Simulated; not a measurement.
# CrTeS (1T monolayer (Janus) type, one sheet): Wannier runs under varied settings

Aim: run 5 Wannier inputs for CrTeS (1T monolayer (Janus) type, one sheet) as typed, and read from each log whether it ends well.

Method: plane waves, PAW; the settings change from run to run, as each input shows.

2 further runs of the same task are left out: 2 that didn't finish.

## (1) The starting structure

The structure is trigonal, space group P3m1 (No. 156). Conventional cell: a = 3.322 Å, b = 3.322 Å, c = 30.082 Å, α = 90.00°, β = 90.00°, γ = 120.00°. Cr (site symmetry 3m) is surrounded by 3 S at 2.27 Å and 3 Te at 2.67 Å. S (site symmetry 3m) is surrounded by 3 Cr at 2.27 Å. Te (site symmetry 3m) is surrounded by 3 Cr at 2.67 Å.

As a file:

```xyz
3
Lattice="3.3224 0.0000 0.0000 -1.6612 2.8773 0.0000 0.0000 0.0000 30.0821" Properties=species:S:1:pos:R:3 pbc="T T T"
Cr    0.0000    0.0000    9.2134
S     0.0000    1.9182   10.4326
Te    1.6612    0.9591    7.3540
```

The cell was relaxed beforehand with r2SCAN; those runs aren't shown. No spin polarisation is used; should the compound be magnetic, its bands and low-energy spectrum would differ. The cell holds one sheet and vacuum, and is periodic in the plane alone; ε, where given, is a mean over the whole height of the cell, so ε₂ and ε₁ − 1 scale inversely with that height and aren't the sheet's own values. No run includes spin-orbit coupling, which matters for Te.

## (2) Input 1

input.yaml reads:

```yaml
crystal:
  lattice:
    - [3.3224353847, 0.0, 0.0]
    - [-1.6612176923, 2.8773134456, 0.0]
    - [0.0, 0.0, 30.0820667296]
  atoms:
    - { symbol: Cr, position: [0.0, 0.0, 0.3062763692] }
    - { symbol: S, position: [0.3333333333, 0.6666666667, 0.3468050786] }
    - { symbol: Te, position: [0.6666666667, 0.3333333333, 0.2444632669] }
  periodic: [true, true, false]
kpoints:
  mp_grid: { grid: [9, 9, 1] }
  band_path:
    path:
      - [0, 0, 0]
      - [0.5, 0, 0]
      - [0.3333333333333, 0.3333333333333, 0]
      - [0, 0, 0]
    npoints: 10
hamiltonian:
  xc: pbe
scf:
  occupations: { method: fermi_dirac, width: 0.02 }
  n_extra_bands: 6
output:
  forces: false
  stress: false
  eigenvalues: true
  wannier:
    kmesh: [6, 6, 1]
    projections:
      - { species: S, l: s, shell: 3 }
      - { species: S, l: p, shell: 3 }
      - { species: Te, l: s, shell: 5 }
      - { species: Te, l: p, shell: 5 }
    minimise: true
    write_hr: true
    conv_tol: 1.0e-08
    max_iter: 3000
  write_density: true
  write_potential: true
  elf: true
  volumetric_format: npy
```

What it wrote (excerpt; [...] marks lines left out):

```text
scf.n_extra_bands = 6 over 18 filled bands (N_el = 36.0): the run solves 24 bands
[...]
Pseudopotentials: kind: paw
Pseudopotential: Cr, paw, valence charge 14, recommended cutoff 420 eV (normal), Cr.paw
Pseudopotential: S, paw, valence charge 6, recommended cutoff 420 eV (normal), S.paw
Pseudopotential: Te, paw, valence charge 16, recommended cutoff 420 eV (normal), Te.paw
Functional definition: PBE
[...]
Crystal: 3 atoms, lattice volume = 287.575 Å³
Basis set: ecut = 420 eV, 5705 PW (Γ)
Bands: 24, of which v1, the nominal top of the filled ones, is band 18 counted from 1 (17 counted from 0)
Symmetry: 6 space group operations
Space group: P3m1 (ITA 156), of the structure as read, at distance tolerance 6.6e-5 Å
k-points: 12 of 81 (time reversal used)
[...]
SCF iter   1: F=—  HF=-11260.461780 eV  |F-HF|=—  |Δ(HF+E_count)|=         —  Δρ=3.35e-3  dr2=1.31e-1  ethr=1.77e-3  ⟨swp⟩=18.3  Hψ=2662  notcnv=0
[...]
SCF iter   9: F=-11260.455276 eV  HF=-11260.455276 eV  |F-HF|=2.62e-8  |Δ(HF+E_count)|=   8.76e-9  Δρ=2.99e-6  dr2=3.01e-8  ethr=2.78e-10  ⟨swp⟩=7.1  Hψ=1025  notcnv=0
[...]
NSCF: frozen V_eff on 31 k-points, pencils in batches of 32, up to order 108
NSCF: frozen V_eff on 10 k-points, pencils in batches of 32, up to order 96
WARN: eigensolver did not converge (k=0): 3 band(s) unlocked after 20 sweeps at ethr=1.11e-12 eV (storage-precision floor; scheduled 1.00e-12 eV) (lowest unlocked band 20, counted from 0; max residual 2.51e-1 eV among the unlocked bands, 2.51e-1 eV over every band; other slots of this [...]
WARN: eigensolver did not converge in 10 slots of this pass, the one above among them; of largest residual over every band (k=6): 2 band(s) unlocked (lowest unlocked band 22, counted from 0; max residual 3.49e-1 eV among the unlocked bands, 3.49e-1 eV over every band); of lowest unlocked [...]
the Wannier pass solved 10 of the 36 points of its mesh, and has the states at the others by symmetry: states obtained by the crystal's operations at points that were solved too leave a residual of 1.49e-13 eV (read by the count's bands and the next), within 8.33e-6 eV
NSCF: frozen V_eff on 10 k-points, pencils in batches of 32, up to order 120
the Wannier pass solved 10 of the 36 points of its mesh, and has the states at the others by symmetry: states obtained by the crystal's operations at points that were solved too leave a residual of 2.41e-13 eV (read by the count's bands and the next), within 8.33e-6 eV
WARN: The output density's exchange-correlation potential varies sharply where the density is thin. Do not read a vacuum level from v_tot or v_xc, or from such a field of the output density. On a cell that repeats whose density bears no net charge and no dipole along the vacuum's axis use [...]
SCF converged after 9 iterations
Free energy (F): -11260.455276 eV
[...]
E sigma→0 (E₀):  -11260.454378 eV
Entropy (-TS):   -0.001795 eV (-0.598 meV/atom)
Fermi energy:    -4.731854 eV
[...]
--- Band table (eV; the first three rows and the last of 12) ---
  k-point 0: bands = ["-76.7436", "-48.1276", "-48.1276", "-48.0572", "-42.1657", "-42.1657", "-42.0519", "-42.0519", "-42.0371", "-19.0498", "-17.8901", "-10.3747", "-7.9373", "-7.9373", "-7.6153", "-5.4676", "-5.4676", "-4.5229", "-3.3281", "-3.3281", "-1.3254 (-1.3266°)", "-1.2523", [...]
  ° read free of the cell's end (the report's vacuum.weakly_bound_levels)
Wannier search: line search 1 of at most 3000: gauge-dependent spread (as the search counts it) 4.5918306 Å², largest recent change 5.7e-1 Å² and fall left 2.0e-2 Å² against conv_tol 1.0e-8 Å², 0 stops escaped
```

It took 21 s on 1 × NVIDIA H100 80GB HBM3 with 2 threads of AMD EPYC 7R13 (Zen 3), shared host; peak host memory 1.2 GiB.

The run ended, but the log doubts its result. The cause: the eigensolver left some bands unconverged. The analysis is set aside.

## (3) Input 2

input.yaml, as its differences from that of step 2:

```diff
@@ -29,3 +29,3 @@
   wannier:
-    kmesh: [6, 6, 1]
+    kmesh: [12, 12, 1]
     projections:
```

What it wrote (excerpt; [...] marks lines left out):

```text
scf.n_extra_bands = 6 over 18 filled bands (N_el = 36.0): the run solves 24 bands
[...]
[... 5 set-up lines as earlier in the session ...]
[...]
Crystal: 3 atoms, lattice volume = 287.575 Å³
Basis set: ecut = 420 eV, 5705 PW (Γ)
Bands: 24, of which v1, the nominal top of the filled ones, is band 18 counted from 1 (17 counted from 0)
[... 2 set-up lines as earlier in the session ...]
k-points: 12 of 81 (time reversal used)
[...]
SCF iter   1: F=—  HF=-11260.461780 eV  |F-HF|=—  |Δ(HF+E_count)|=         —  Δρ=3.35e-3  dr2=1.31e-1  ethr=1.77e-3  ⟨swp⟩=18.3  Hψ=2662  notcnv=0
[...]
SCF iter   9: F=-11260.455276 eV  HF=-11260.455276 eV  |F-HF|=2.62e-8  |Δ(HF+E_count)|=   8.76e-9  Δρ=2.99e-6  dr2=3.01e-8  ethr=2.78e-10  ⟨swp⟩=7.1  Hψ=1025  notcnv=0
[...]
NSCF: frozen V_eff on 31 k-points, pencils in batches of 32, up to order 108
NSCF: frozen V_eff on 21 k-points, pencils in batches of 32, up to order 96
[...]
WARN: eigensolver did not converge (k=0): 3 band(s) unlocked after 20 sweeps at ethr=1.11e-12 eV (storage-precision floor; scheduled 1.00e-12 eV) (lowest unlocked band 20, counted from 0; max residual 2.51e-1 eV among the unlocked bands, 2.51e-1 eV over every band; other slots of this [...]
WARN: eigensolver did not converge in 21 slots of this pass, the one above among them; of largest residual over every band (k=8): 2 band(s) unlocked (lowest unlocked band 22, counted from 0; max residual 7.33e-1 eV among the unlocked bands, 7.33e-1 eV over every band); of lowest unlocked [...]
the Wannier pass solved 21 of the 144 points of its mesh, and has the states at the others by symmetry: states obtained by the crystal's operations at points that were solved too leave a residual of 2.17e-13 eV (read by the count's bands and the next), within 5.56e-6 eV
NSCF: frozen V_eff on 21 k-points, pencils in batches of 32, up to order 120
the Wannier pass solved 21 of the 144 points of its mesh, and has the states at the others by symmetry: states obtained by the crystal's operations at points that were solved too leave a residual of 1.81e-13 eV (read by the count's bands and the next), within 5.56e-6 eV
WARN: The output density's exchange-correlation potential varies sharply where the density is thin. Do not read a vacuum level from v_tot or v_xc, or from such a field of the output density. On a cell that repeats whose density bears no net charge and no dipole along the vacuum's axis use [...]
SCF converged after 9 iterations
Free energy (F): -11260.455276 eV
[...]
E sigma→0 (E₀):  -11260.454378 eV
Entropy (-TS):   -0.001795 eV (-0.598 meV/atom)
Fermi energy:    -4.731854 eV
[...]
--- Band table (eV; the first three rows and the last of 12) ---
[... band rows left out ...]
[...]
  ° read free of the cell's end (the report's vacuum.weakly_bound_levels)
Wannier search: line search 1 of at most 3000: gauge-dependent spread (as the search counts it) 4.7681138 Å², largest recent change 7.3e-1 Å² and fall left 1.1e-2 Å² against conv_tol 1.0e-8 Å², 0 stops escaped
```

Wall time 32 s (1 × NVIDIA H100 80GB HBM3 with 2 threads of AMD EPYC 7R13 (Zen 3), shared host); peak host memory 1.2 GiB.

The run ended, but the log doubts its result. The cause: the eigensolver left some bands unconverged. The analysis is set aside.

## (4) Input 3

input.yaml, as its differences from that of step 3:

```diff
@@ -29,8 +29,4 @@
   wannier:
-    kmesh: [12, 12, 1]
-    projections:
-      - { species: S, l: s, shell: 3 }
-      - { species: S, l: p, shell: 3 }
-      - { species: Te, l: s, shell: 5 }
-      - { species: Te, l: p, shell: 5 }
+    kmesh: [6, 6, 1]
+    projections: [{ species: S, l: p, shell: 3 }, { species: Te, l: p, shell: 5 }]
     minimise: true
```

What it wrote (excerpt; [...] marks lines left out):

```text
scf.n_extra_bands = 6 over 18 filled bands (N_el = 36.0): the run solves 24 bands
[...]
[... 5 set-up lines as earlier in the session ...]
[...]
Crystal: 3 atoms, lattice volume = 287.575 Å³
Basis set: ecut = 420 eV, 5705 PW (Γ)
Bands: 24, of which v1, the nominal top of the filled ones, is band 18 counted from 1 (17 counted from 0)
[... 2 set-up lines as earlier in the session ...]
k-points: 12 of 81 (time reversal used)
[...]
SCF iter   1: F=—  HF=-11260.461780 eV  |F-HF|=—  |Δ(HF+E_count)|=         —  Δρ=3.35e-3  dr2=1.31e-1  ethr=1.77e-3  ⟨swp⟩=18.3  Hψ=2662  notcnv=0
[...]
SCF iter   9: F=-11260.455276 eV  HF=-11260.455276 eV  |F-HF|=2.62e-8  |Δ(HF+E_count)|=   8.76e-9  Δρ=2.99e-6  dr2=3.01e-8  ethr=2.78e-10  ⟨swp⟩=7.1  Hψ=1025  notcnv=0
[...]
NSCF: frozen V_eff on 31 k-points, pencils in batches of 32, up to order 108
NSCF: frozen V_eff on 10 k-points, pencils in batches of 32, up to order 96
[...]
WARN: eigensolver did not converge (k=0): 3 band(s) unlocked after 20 sweeps at ethr=1.11e-12 eV (storage-precision floor; scheduled 1.00e-12 eV) (lowest unlocked band 20, counted from 0; max residual 2.51e-1 eV among the unlocked bands, 2.51e-1 eV over every band; other slots of this [...]
WARN: eigensolver did not converge in 10 slots of this pass, the one above among them; of largest residual over every band (k=6): 2 band(s) unlocked (lowest unlocked band 22, counted from 0; max residual 3.49e-1 eV among the unlocked bands, 3.49e-1 eV over every band); of lowest unlocked [...]
the Wannier pass solved 10 of the 36 points of its mesh, and has the states at the others by symmetry: states obtained by the crystal's operations at points that were solved too leave a residual of 1.49e-13 eV (read by the count's bands and the next), within 8.33e-6 eV
NSCF: frozen V_eff on 10 k-points, pencils in batches of 32, up to order 112
the Wannier pass solved 10 of the 36 points of its mesh, and has the states at the others by symmetry: states obtained by the crystal's operations at points that were solved too leave a residual of 2.78e-13 eV (read by the count's bands and the next), within 8.33e-6 eV
WARN: The output density's exchange-correlation potential varies sharply where the density is thin. Do not read a vacuum level from v_tot or v_xc, or from such a field of the output density. On a cell that repeats whose density bears no net charge and no dipole along the vacuum's axis use [...]
SCF converged after 9 iterations
Free energy (F): -11260.455276 eV
[...]
E sigma→0 (E₀):  -11260.454378 eV
Entropy (-TS):   -0.001795 eV (-0.598 meV/atom)
Fermi energy:    -4.731854 eV
[...]
--- Band table (eV; the first three rows and the last of 12) ---
[... band rows left out ...]
[...]
  ° read free of the cell's end (the report's vacuum.weakly_bound_levels)
Wannier search: line search 1 of at most 3000: gauge-dependent spread (as the search counts it) 0.5195799 Å², largest recent change 5.1e-2 Å² and fall left 3.6e-5 Å² against conv_tol 1.0e-8 Å², 0 stops escaped
```

Run time: 12 s. Hardware: 1 × NVIDIA H100 80GB HBM3 with 2 threads of AMD EPYC 7R13 (Zen 3), shared host; peak host memory 1.2 GiB.

The run ended, but the log doubts its result. The cause: the eigensolver left some bands unconverged. The analysis is set aside.

## (5) Input 4

input.yaml, as its differences from that of step 4:

```diff
@@ -30,3 +30,6 @@
     kmesh: [6, 6, 1]
-    projections: [{ species: S, l: p, shell: 3 }, { species: Te, l: p, shell: 5 }]
+    projections:
+      - { species: Cr, l: d, shell: 3 }
+      - { species: S, l: p, shell: 3 }
+      - { species: Te, l: p, shell: 5 }
     minimise: true
@@ -35,5 +38 @@
     max_iter: 3000
-  write_density: true
-  write_potential: true
-  elf: true
-  volumetric_format: npy
```

What it wrote (excerpt; [...] marks lines left out):

```text
scf.n_extra_bands = 6 over 18 filled bands (N_el = 36.0): the run solves 24 bands
[...]
[... 5 set-up lines as earlier in the session ...]
[...]
Crystal: 3 atoms, lattice volume = 287.575 Å³
Basis set: ecut = 420 eV, 5705 PW (Γ)
Bands: 24, of which v1, the nominal top of the filled ones, is band 18 counted from 1 (17 counted from 0)
[... 2 set-up lines as earlier in the session ...]
k-points: 12 of 81 (time reversal used)
[...]
SCF iter   1: F=—  HF=-11260.461780 eV  |F-HF|=—  |Δ(HF+E_count)|=         —  Δρ=3.35e-3  dr2=1.31e-1  ethr=1.77e-3  ⟨swp⟩=18.3  Hψ=2662  notcnv=0
[...]
SCF iter   9: F=-11260.455276 eV  HF=-11260.455276 eV  |F-HF|=2.62e-8  |Δ(HF+E_count)|=   8.76e-9  Δρ=2.99e-6  dr2=3.01e-8  ethr=2.78e-10  ⟨swp⟩=7.1  Hψ=1025  notcnv=0
[...]
NSCF: frozen V_eff on 31 k-points, pencils in batches of 32, up to order 108
NSCF: frozen V_eff on 10 k-points, pencils in batches of 32, up to order 96
[...]
WARN: eigensolver did not converge (k=0): 3 band(s) unlocked after 20 sweeps at ethr=1.11e-12 eV (storage-precision floor; scheduled 1.00e-12 eV) (lowest unlocked band 20, counted from 0; max residual 2.51e-1 eV among the unlocked bands, 2.51e-1 eV over every band; other slots of this [...]
WARN: eigensolver did not converge in 10 slots of this pass, the one above among them; of largest residual over every band (k=6): 2 band(s) unlocked (lowest unlocked band 22, counted from 0; max residual 3.49e-1 eV among the unlocked bands, 3.49e-1 eV over every band); of lowest unlocked [...]
the Wannier pass solved 10 of the 36 points of its mesh, and has the states at the others by symmetry: states obtained by the crystal's operations at points that were solved too leave a residual of 1.49e-13 eV (read by the count's bands and the next), within 8.33e-6 eV
NSCF: frozen V_eff on 10 k-points
the Wannier pass solved 10 of the 36 points of its mesh, and has the states at the others by symmetry: states obtained by the crystal's operations at points that were solved too leave a residual of 1.73e-13 eV (read by the count's bands and the next), within 8.33e-6 eV
SCF converged after 9 iterations
Free energy (F): -11260.455276 eV
[...]
E sigma→0 (E₀):  -11260.454378 eV
Entropy (-TS):   -0.001795 eV (-0.598 meV/atom)
Fermi energy:    -4.731854 eV
[...]
--- Band table (eV; the first three rows and the last of 12) ---
[... band rows left out ...]
[...]
  ° read free of the cell's end (the report's vacuum.weakly_bound_levels)
Wannier search: line search 1 of at most 3000: gauge-dependent spread (as the search counts it) 0.9642655 Å², largest recent change 2.1e-1 Å² and fall left 1.6e-4 Å² against conv_tol 1.0e-8 Å², 0 stops escaped
WARN: <dir> 78 periodic images of 78 elements of H(R) lie 4.88e-4 to 1.95e-3 Å beyond their element's nearest image, near the 9.77e-4 Å window within which an element is shared among its images; whether they share it moves the interpolated H(k) by 1.2e-2 eV (Frobenius norm, root mean [...]
```

Wall time 24 s (1 × NVIDIA H100 80GB HBM3 with 2 threads of AMD EPYC 7R13 (Zen 3), shared host); peak host memory 1.2 GiB.

The run ended, but the log doubts its result. The cause: the eigensolver left some bands unconverged. The analysis is set aside.

## (6) Input 5

input.yaml, as its differences from that of step 5:

```diff
@@ -23,3 +23,3 @@
   occupations: { method: fermi_dirac, width: 0.02 }
-  n_extra_bands: 6
+  n_extra_bands: 11
 output:
@@ -38 +38,2 @@
     max_iter: 3000
+    disentanglement: { window: [-14.52, 4.48], frozen_window: [-10.52, -3.52] }
```

What it wrote (excerpt; [...] marks lines left out):

```text
scf.n_extra_bands = 11 over 18 filled bands (N_el = 36.0): the run solves 29 bands
[...]
[... 5 set-up lines as earlier in the session ...]
[...]
Crystal: 3 atoms, lattice volume = 287.575 Å³
Basis set: ecut = 420 eV, 5705 PW (Γ)
Bands: 29, of which v1, the nominal top of the filled ones, is band 18 counted from 1 (17 counted from 0)
[... 2 set-up lines as earlier in the session ...]
k-points: 12 of 81 (time reversal used)
[...]
SCF iter   1: F=—  HF=-11260.462186 eV  |F-HF|=—  |Δ(HF+E_count)|=         —  Δρ=3.35e-3  dr2=1.31e-1  ethr=1.77e-3  ⟨swp⟩=14.8  Hψ=3113  notcnv=0  defer=9
[...]
SCF iter   8: F=-11260.455276 eV  HF=-11260.455276 eV  |F-HF|=5.59e-8  |Δ(HF+E_count)|=   2.43e-9  Δρ=4.89e-6  dr2=7.57e-8  ethr=2.78e-10  ⟨swp⟩=16.3  Hψ=2288  notcnv=0
[...]
WARN: eigensolver did not converge in 8 slots of this pass, the one above among them; of largest residual over every band (k=3): 1 band(s) unlocked (lowest unlocked band 28, counted from 0; max residual 1.10e-3 eV among the unlocked bands, 1.10e-3 eV over every band); of lowest unlocked [...]
the Wannier pass solved 10 of the 36 points of its mesh, and has the states at the others by symmetry: states obtained by the crystal's operations at points that were solved too leave a residual of 7.19e-14 eV (read by the count's bands and the next), within 8.33e-6 eV
NSCF: frozen V_eff on 10 k-points
the Wannier pass solved 10 of the 36 points of its mesh, and has the states at the others by symmetry: states obtained by the crystal's operations at points that were solved too leave a residual of 9.59e-13 eV (read by the count's bands and the next), within 8.33e-6 eV
SCF converged after 8 iterations
Free energy (F): -11260.455276 eV
[...]
E sigma→0 (E₀):  -11260.454378 eV
Entropy (-TS):   -0.001795 eV (-0.598 meV/atom)
Fermi energy:    -4.731823 eV
[...]
--- Band table (eV; the first three rows and the last of 12) ---
[...]
  ° read free of the cell's end (the report's vacuum.weakly_bound_levels)
Wannier search: line search 1 of at most 3000: gauge-dependent spread (as the search counts it) 0.7880295 Å², largest recent change 1.9e-1 Å² and fall left 7.2e-5 Å² against conv_tol 1.0e-8 Å², 0 stops escaped
WARN: <dir> 46 periodic images of 46 elements of H(R) lie 4.88e-4 to 1.95e-3 Å beyond their element's nearest image, near the 9.77e-4 Å window within which an element is shared among its images; whether they share it moves the interpolated H(k) by 7.2e-3 eV (Frobenius norm, root mean [...]
```

Wall time 27 s (1 × NVIDIA H100 80GB HBM3 with 2 threads of AMD EPYC 7R13 (Zen 3), shared host); peak host memory 1.2 GiB.

The run ended, but the log doubts its result. The cause: the eigensolver left some bands unconverged. The analysis is set aside.

## (7) How the runs ended

```tsv
input	settings	ended	fault	time
1	PBE, 8 functions, 6×6×1	ended with warnings	the eigensolver left some bands unconverged	21 s
2	PBE, 8 functions, 12×12×1	ended with warnings	the eigensolver left some bands unconverged	32 s
3	PBE, 6 functions, 6×6×1	ended with warnings	the eigensolver left some bands unconverged	12 s
4	PBE, 11 functions, 6×6×1	ended with warnings	the eigensolver left some bands unconverged	24 s
5	PBE, 11 functions, 6×6×1, window -14.52 to 4.48 eV, frozen -10.52 to -3.52 eV	ended with warnings	the eigensolver left some bands unconverged	27 s
```

**Reading.** 5 ended with warnings. No run passed without a fault or warning, so no result is quoted.
